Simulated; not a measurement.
# Sn: one candidate structure, part 2 of 2

Aim: relax Sn from this start, trigonal selenium type (P3_121, No. 152), and see where it ends.

DFT PBEsol, scalar-relativistic, plane waves, PAW. Earlier steps stand in the parts before.

### Step 4. Relaxing cell and atoms (candidate A)

Contents of input.yaml:

```yaml
crystal:
  lattice:
    - [2.206962007, 1.2741901088, 1.6539514861]
    - [-2.206962007, 1.2741901088, 1.6539514861]
    - [0.0, -2.5483802177, 1.6539514861]
  atoms:
    - { symbol: Sn, position: [0.5, 0.5, 0.5] }
basis:
  ecutwfc: 420
kpoints:
  mp_grid: { grid: [18, 18, 18] }
hamiltonian:
  xc: pbesol
scf:
  occupations: { method: gaussian, width: 0.1 }
output:
  forces: true
  stress: true
  eigenvalues: true
relax:
  adjacent_minimum: "off"
  f_tol: 0.01
  max_steps: 80
  cell: { stress_tol: 0.05 }
```

Standard output:

```text
Warning: RAYON_NUM_THREADS=1 ignored (pool sized by the plan → 1); use --threads N
Engine: dft, x86_64-unknown-linux-gnu
Pseudopotentials: kind: paw
Pseudopotential: Sn, paw, valence charge 14, recommended cutoff 420 eV (normal), Sn.paw
Functional definition: PBEsol
  exchange = pbesol_x
  correlation = pbesol_c
Crystal: 1 atoms, lattice volume = 27.906 Å³
Basis set: ecut = 420 eV, 533 PW (Γ), exchange–correlation on 48×48×48 points (8 copies of the dense FFT grid, shifted against one another)
Bands: 11, of which v1, the nominal top of the filled ones, is band 7 counted from 1 (6 counted from 0)
Symmetry: 12 space group operations
Space group: R-3m (ITA 166), of the structure as read, at distance tolerance 3.0e-5 Å
k-points: 580 of 5832
Non-local potential: Sn, projectors of the file, l = 0: 2, l = 1: 2, l = 2: 2, l = 3: 2
PAW form: soft (Blöchl's): semilocal exchange-correlation on the pseudo side does not see the compensation charge
PAW frozen core: Sn, regenerated for the run's functional, and the local potential with it (the file was generated under x = pbe(κ = 0.804, μ = 0.2195149727645171), c = pbe(β = 0.06672455060314922))
PAW one-centre angular grid: Sn, 590 points (default); XC on 64 Gauss nodes
Initial density: superposition of atomic densities (neutral atoms: chi_scale 0, normalization atom), corrected by the library's trained network
Initial wavefunctions: pseudopotential atomic-orbital guess
Functional: x = pbesol(κ = 0.804, μ = 0.12345679012345678), c = pbesol(β = 0.046)
SCF iter   1: F=—  HF=-5949.739975 eV  |F-HF|=—  |Δ(HF+E_count)|=         —  Δρ=2.40e-3  dr2=1.10e-3  ethr=1.77e-3  ⟨swp⟩=5.0  Hψ=37845  notcnv=0
preconditioner: auto → none  [metal: Δε(μ)=0.013 eV  Ē_g=23.214 eV  σ=0.100 eV  W_gap=0.07  n_scr=6 (ndim 8)  ℏωp=26.3 eV  f_vac=0.000  D(μ)=0.56/eV (n_scr^D=0)  sad-step TF]
SCF iter   2: F=—  HF=-5949.738831 eV  |F-HF|=—  |Δ(HF+E_count)|=   1.14e-3  Δρ=1.40e-3  dr2=3.96e-4  ethr=7.86e-6  ⟨swp⟩=1.9  Hψ=11707  notcnv=0  defer=1
SCF iter   3: F=—  HF=-5949.738719 eV  |F-HF|=—  |Δ(HF+E_count)|=   1.12e-4  Δρ=5.06e-4  dr2=4.34e-5  ethr=2.83e-6  ⟨swp⟩=2.0  Hψ=10363  notcnv=0  defer=1
SCF iter   4: F=—  HF=-5949.738696 eV  |F-HF|=—  |Δ(HF+E_count)|=   2.30e-5  Δρ=3.80e-4  dr2=2.34e-5  ethr=3.10e-7  ⟨swp⟩=2.0  Hψ=10370  notcnv=0  defer=1
SCF iter   5: F=—  HF=-5949.738686 eV  |F-HF|=—  |Δ(HF+E_count)|=   9.17e-6  Δρ=2.31e-4  dr2=8.93e-6  ethr=1.67e-7  ⟨swp⟩=2.0  Hψ=9115  notcnv=0  defer=1
SCF iter   6: F=—  HF=-5949.738681 eV  |F-HF|=—  |Δ(HF+E_count)|=   5.18e-6  Δρ=8.22e-5  dr2=1.13e-6  ethr=6.38e-8  ⟨swp⟩=2.2  Hψ=9717  notcnv=0  defer=1
SCF iter   7: F=-5949.738680 eV  HF=-5949.738681 eV  |F-HF|=2.22e-8  |Δ(HF+E_count)|=   7.42e-7  Δρ=1.09e-5  dr2=1.72e-8  ethr=7.14e-10  ⟨swp⟩=3.7  Hψ=28246  notcnv=0
SCF 1 converged in 7 iterations: F = -5949.738680 eV  dr2 = 1.72e-8
relax step   1: F+E_penalty+E_count = -5949.73868048 eV  Δ(F+E_penalty+E_count) = +0.000e0 eV  max|allowed force component| = 0.000e0 eV/Å  Δτ_max = 0.0000 Å  P = -0.194 GPa  Ω = 27.906 Å³  (7 SCF iters, dr2 threshold 1.00e-7 eV, accepted)
Crystal: 1 atoms, lattice volume = 27.796 Å³
Initial density: handed on by an earlier stage of this run
Initial wavefunctions: those handed on with the density
iter 1 solved again at ethr=2.57e-7 eV; its pass at ethr=3.10e-3 eV (dr2=3.60e-5 eV) is discarded
SCF iter   1: F=—  HF=-5949.740601 eV  |F-HF|=—  |Δ(HF+E_count)|=         —  Δρ=4.21e-4  dr2=3.83e-5  ethr=2.57e-7  ⟨swp⟩=2.5  Hψ=59778  notcnv=0
preconditioner: auto → none  [metal: Δε(μ)=0.018 eV  Ē_g=23.287 eV  σ=0.100 eV  W_gap=0.10  n_scr=6 (ndim 8)  ℏωp=26.4 eV  f_vac=0.000  D(μ)=0.57/eV (n_scr^D=0)]
SCF iter   2: F=—  HF=-5949.740598 eV  |F-HF|=—  |Δ(HF+E_count)|=   2.10e-6  Δρ=2.02e-4  dr2=8.30e-6  ethr=2.57e-7  ⟨swp⟩=1.0  Hψ=6380  notcnv=0
SCF iter   3: F=-5949.740599 eV  HF=-5949.740599 eV  |F-HF|=5.20e-8  |Δ(HF+E_count)|=   1.26e-7  Δρ=1.60e-5  dr2=5.32e-8  ethr=7.14e-10  ⟨swp⟩=4.5  Hψ=28949  notcnv=0
SCF 2 converged in 3 iterations: F = -5949.740599 eV  dr2 = 5.32e-8
relax step   2: F+E_penalty+E_count = -5949.74059855 eV  Δ(F+E_penalty+E_count) = -1.918e-3 eV  max|allowed force component| = 0.000e0 eV/Å  Δτ_max = 0.0000 Å  P = +0.051 GPa  Ω = 27.796 Å³  energy of the carried Pulay correction = +2.195e-5 eV  (3 SCF iters, dr2 threshold 1.00e-7 eV, accepted)
Crystal: 1 atoms, lattice volume = 27.830 Å³
Basis set: ecut = 420 eV, 515 PW (Γ), exchange–correlation on 48×48×48 points (8 copies of the dense FFT grid, shifted against one another)
iter 1 solved again at ethr=4.27e-6 eV; its pass at ethr=3.10e-3 eV (dr2=5.98e-4 eV) is discarded
SCF iter   1: F=—  HF=-5949.743728 eV  |F-HF|=—  |Δ(HF+E_count)|=         —  Δρ=1.49e-3  dr2=4.89e-4  ethr=4.27e-6  ⟨swp⟩=2.0  Hψ=60741  notcnv=0
preconditioner: auto → none  [metal: Δε(μ)=0.061 eV  Ē_g=23.279 eV  σ=0.100 eV  W_gap=0.33  n_scr=6 (ndim 8)  ℏωp=26.3 eV  f_vac=0.000  D(μ)=0.43/eV (n_scr^D=0)]
SCF iter   2: F=—  HF=-5949.743683 eV  |F-HF|=—  |Δ(HF+E_count)|=   4.50e-5  Δρ=6.99e-4  dr2=1.04e-4  ethr=3.49e-6  ⟨swp⟩=1.0  Hψ=6380  notcnv=0
SCF iter   3: F=—  HF=-5949.743679 eV  |F-HF|=—  |Δ(HF+E_count)|=   4.42e-6  Δρ=3.26e-5  dr2=1.40e-7  ethr=7.39e-7  ⟨swp⟩=1.1  Hψ=6524  notcnv=0
SCF iter   4: F=—  HF=-5949.743679 eV  |F-HF|=—  |Δ(HF+E_count)|=   5.48e-8  Δρ=1.12e-5  dr2=2.22e-8  ethr=7.14e-10  ⟨swp⟩=6.4  Hψ=33465  notcnv=0
SCF iter   5: F=-5949.743679 eV  HF=-5949.743679 eV  |F-HF|=1.41e-10  |Δ(HF+E_count)|=   6.07e-9  Δρ=7.21e-7  dr2=1.30e-10  ethr=1.59e-10  ⟨swp⟩=2.3  Hψ=22886  notcnv=0
SCF 3 converged in 5 iterations: F = -5949.743679 eV  dr2 = 1.30e-10
relax step   3: F+E_penalty+E_count = -5949.74367898 eV  Δ(F+E_penalty+E_count) = -3.080e-3 eV  max|allowed force component| = 0.000e0 eV/Å  Δτ_max = 0.0000 Å  P = +0.052 GPa  Ω = 27.830 Å³  energy of the carried Pulay correction = +1.723e-5 eV  (5 SCF iters, dr2 threshold 1.00e-7 eV, accepted)
Crystal: 1 atoms, lattice volume = 27.855 Å³
iter 1 solved again at ethr=1.44e-7 eV; its pass at ethr=3.10e-3 eV (dr2=2.02e-5 eV) is discarded
SCF iter   1: F=—  HF=-5949.743719 eV  |F-HF|=—  |Δ(HF+E_count)|=         —  Δρ=2.01e-4  dr2=8.78e-6  ethr=1.44e-7  ⟨swp⟩=3.4  Hψ=57163  notcnv=0
preconditioner: auto → none  [insulator: Δε(μ)=0.118 eV  Ē_g=23.277 eV  σ=0.100 eV  W_gap=0.59  n_scr=6 (ndim 8)  ℏωp=26.3 eV  f_vac=0.000  D(μ)=0.41/eV (n_scr^D=0)  ε∞_Penn≈2.3]
SCF iter   2: F=—  HF=-5949.743719 eV  |F-HF|=—  |Δ(HF+E_count)|=   2.77e-7  Δρ=9.50e-5  dr2=1.88e-6  ethr=6.27e-8  ⟨swp⟩=1.0  Hψ=6380  notcnv=0
SCF iter   3: F=-5949.743719 eV  HF=-5949.743719 eV  |F-HF|=6.32e-10  |Δ(HF+E_count)|=   5.70e-8  Δρ=4.82e-6  dr2=3.43e-9  ethr=2.48e-10  ⟨swp⟩=4.2  Hψ=26069  notcnv=0
SCF 4 converged in 3 iterations: F = -5949.743719 eV  dr2 = 3.43e-9
relax step   4: F+E_penalty+E_count = -5949.74371898 eV  Δ(F+E_penalty+E_count) = -4.000e-5 eV  max|allowed force component| = 0.000e0 eV/Å  Δτ_max = 0.0000 Å  P = +0.004 GPa  Ω = 27.855 Å³  energy of the carried Pulay correction = +1.261e-5 eV  (3 SCF iters, dr2 threshold 3.48e-8 eV, accepted)
Initial wavefunctions: pseudopotential atomic-orbital guess (no wavefunctions were taken with the density)
iter 1 solved again at ethr=2.23e-7 eV; its pass at ethr=3.10e-3 eV (dr2=3.12e-5 eV) is discarded
SCF iter   1: F=—  HF=-5949.743762 eV  |F-HF|=—  |Δ(HF+E_count)|=         —  Δρ=5.18e-5  dr2=1.02e-7  ethr=2.23e-7  ⟨swp⟩=2.8  Hψ=53024  notcnv=0
SCF iter   2: F=—  HF=-5949.743763 eV  |F-HF|=—  |Δ(HF+E_count)|=   8.05e-7  Δρ=2.60e-5  dr2=2.46e-8  ethr=7.26e-10  ⟨swp⟩=2.7  Hψ=10354  notcnv=0
SCF iter   3: F=—  HF=-5949.743763 eV  |F-HF|=—  |Δ(HF+E_count)|=   7.66e-8  Δρ=1.01e-6  dr2=1.18e-10  ethr=1.76e-10  ⟨swp⟩=2.9  Hψ=10412  notcnv=0
SCF iter   4: F=—  HF=-5949.743763 eV  |F-HF|=—  |Δ(HF+E_count)|=  4.55e-12  Δρ=2.70e-7  dr2=1.12e-11  ethr=1.00e-12  ⟨swp⟩=6.1  Hψ=26745  notcnv=0
SCF iter   5: F=-5949.743763 eV  HF=-5949.743763 eV  |F-HF|=3.64e-12  |Δ(HF+E_count)|=  9.09e-13  Δρ=8.01e-8  dr2=5.99e-13  ethr=1.00e-12  ⟨swp⟩=5.0  Hψ=22077  notcnv=0
SCF 5 converged in 5 iterations: F = -5949.743763 eV  dr2 = 5.99e-13
relax step   5: F+E_penalty+E_count = -5949.74376258 eV  Δ(F+E_penalty+E_count) = -4.360e-5 eV  max|allowed force component| = 0.000e0 eV/Å  Δτ_max = 0.0000 Å  P = +0.001 GPa  Ω = 27.855 Å³  stress off target by 1.42e-3 GPa  SCF on the basis re-selected at this cell (its energy is not comparable with the rows above)  (5 SCF iters)
basis re-selected at this cell: Δ(F+E_penalty+E_count) = -4.360e-5 eV, ΔP = -0.003 GPa vs the last step (what re-selecting the basis moved, of the pressure what is left beyond the Pulay correction that the steps carried, after the strain that the cell walked since its last selection, with what the two solves' SCF thresholds leave and, on support functions, any second-order correction that the steps lacked; it is no measure of the basis error at this ecutwfc). This SCF's stress stands 1.42e-3 GPa from its target on what of the cell is left free (relax.cell.stress_tol is 5.00e-2 GPa) and its largest allowed force component is 0.00e0 eV/Å (relax.f_tol is 1.00e-2 eV/Å): within both
SCF converged after 5 iterations
Free energy (F): -5949.743763 eV
Harris-Foulkes:  -5949.743763 eV  (|F-HF|=3.64e-12)
Internal energy: -5949.741708 eV  (E = F + TS)
E sigma→0 (E₀):  -5949.742735 eV
Entropy (-TS):   -0.002054 eV (-2.054 meV/atom)
Fermi energy:    10.084467 eV
--- Per-component energies (eV) ---
  E_band       = -89.259108
  E_kinetic    = 187.235783
  E_local      = -888.733989  (includes V_loc(G=0)·N_el)
  E_nonlocal   = -30.524482
  E_hartree    = 547.230696
  E_xc         = -379.365617
  E_vxc        = -97.079158  (∫ρ·V_xc dr)
  E_paw        = -4065.034279  (= ΣΔE_a)
  E_vpaw       = -354.618630  (= ΣTr[D̂ρ^β])
  E_aug_tail   = -0.000000  (compensation charges beyond the density's cutoff)
  E_ewald      = -1320.834659
  E_core_change = 0.284840  (= ΣΔE_core)
  E_smearing   = -0.002054  (= −TS)
  E_closure    = -0.000000  (closes the sum)
  Σ components = -5949.743763   (vs F -5949.743763, Δ=0.00e0)
--- Forces (eV/Å), atoms counted from 1 ---
  atom   1  Sn     0.00000000     0.00000000     0.00000000
  max |Σ_I F_I| component: 1.68e-29 eV/Å
--- Stress (GPa, compression-positive) ---
        0.001419       0.000000       0.000000
        0.000000       0.001419       0.000000
        0.000000       0.000000      -0.000488
  P = ⅓ Tr σ = 0.0008 GPa (0.008 kbar)
--- Band table (eV; the first three rows and the last of 580) ---
  k-point 0: bands = ["-11.4593", "-11.4593", "-11.0282", "-11.0282", "-11.0281", "-0.8925", "15.5706", "15.5706", "15.5711", "18.9116", "18.9116"]
  k-point 1: bands = ["-11.4586", "-11.4491", "-11.0316", "-11.0316", "-11.0279", "-0.8416", "14.8280", "15.6257", "15.6260", "18.9485", "19.3992"]
  k-point 2: bands = ["-11.4568", "-11.4198", "-11.0415", "-11.0415", "-11.0271", "-0.6888", "13.4090", "15.7894", "15.7897", "19.0596", "19.8122"]
  k-point 579: bands = ["-11.2746", "-11.2745", "-11.2745", "-10.8846", "-10.8846", "9.5949", "10.2780", "10.2797", "10.2797", "15.9998", "16.0017"]
--- Relaxed structure (4 steps of the walk, 4 accepted, 1 SCFs on fresh bases) ---
  F+E_penalty+E_count = -5949.74376258 eV   max|allowed force component| = 0.000e0 eV/Å   (the final SCF, on the basis selected at the relaxed cell)
  cell:  # Å, volume = 27.8550 Å³
    - [2.14338488654862, 1.2374838412081837, 1.7502977113797034]
    - [-2.14338488654862, 1.2374838412081837, 1.7502977113797034]
    - [-8.614928934501646e-33, -2.47496768246928, 1.7502977113422933]
  atoms:
    - { symbol: Sn, position: [0.5000000000000001, 0.5000000000000001, 0.5] }
```

Run time: 47 s. Hardware: 1 thread of an x86-64 CPU, shared host; peak memory 0.53 GiB.

Step by step:

```
step  E - E(step 1) (eV/cell)  largest force component (eV/Å)  pressure (GPa)  volume (Å³)
   1                   0.0000                          0.0000           -0.19        27.91
   2                  -0.0019                          0.0000            0.05        27.80
   3                  -0.0050                          0.0000            0.05        27.83
   4                  -0.0050                          0.0000            0.00        27.85
   5                  -0.0051                          0.0000            0.00        27.85
```

Step 1 is the start. Step 5 repeats the geometry before it on a plane-wave basis chosen anew for that cell, so its energy need not be comparable with the rows above.

Lengths and angles in the start's conventional setting:

|  | before | after | change |
| --- | --- | --- | --- |
| a (Å) | 4.414 | 4.287 | -2.9 % |
| b (Å) | 4.414 | 4.287 | -2.9 % |
| c (Å) | 4.962 | 5.251 | +5.8 % |
| volume (Å³/atom) | 27.91 | 27.85 | -0.2 % |
| shortest distance (Å) | 3.038 | 3.031 | -0.2 % |
| space group (0.01 Å) | R-3m | Pm-3m | changed |

### Step 5. Ranking

What follows sums up all 2 parts. Changes of volume or cell count from the first structure of part 1.

Rows marked E are candidates relaxed earlier by the same steps.

```
candidate                                     start  space group at the end  atoms  volume (Å³/atom)  energy above the lowest (meV/atom)  gap on the mesh (eV)
       E1              omega type (P6/mmm, No. 191)                  P6/mmm      3             26.29                                 0.0                  0.00
        A  trigonal selenium type (P3_121, No. 152)                   Pm-3m      1             27.85                                 6.1                  0.00
```

E1 (P6/mmm) is lowest, 6 meV/atom under A. The ranking holds among these candidates alone. Candidate A ended in another space group than at the start: P3_121 to Pm-3m.
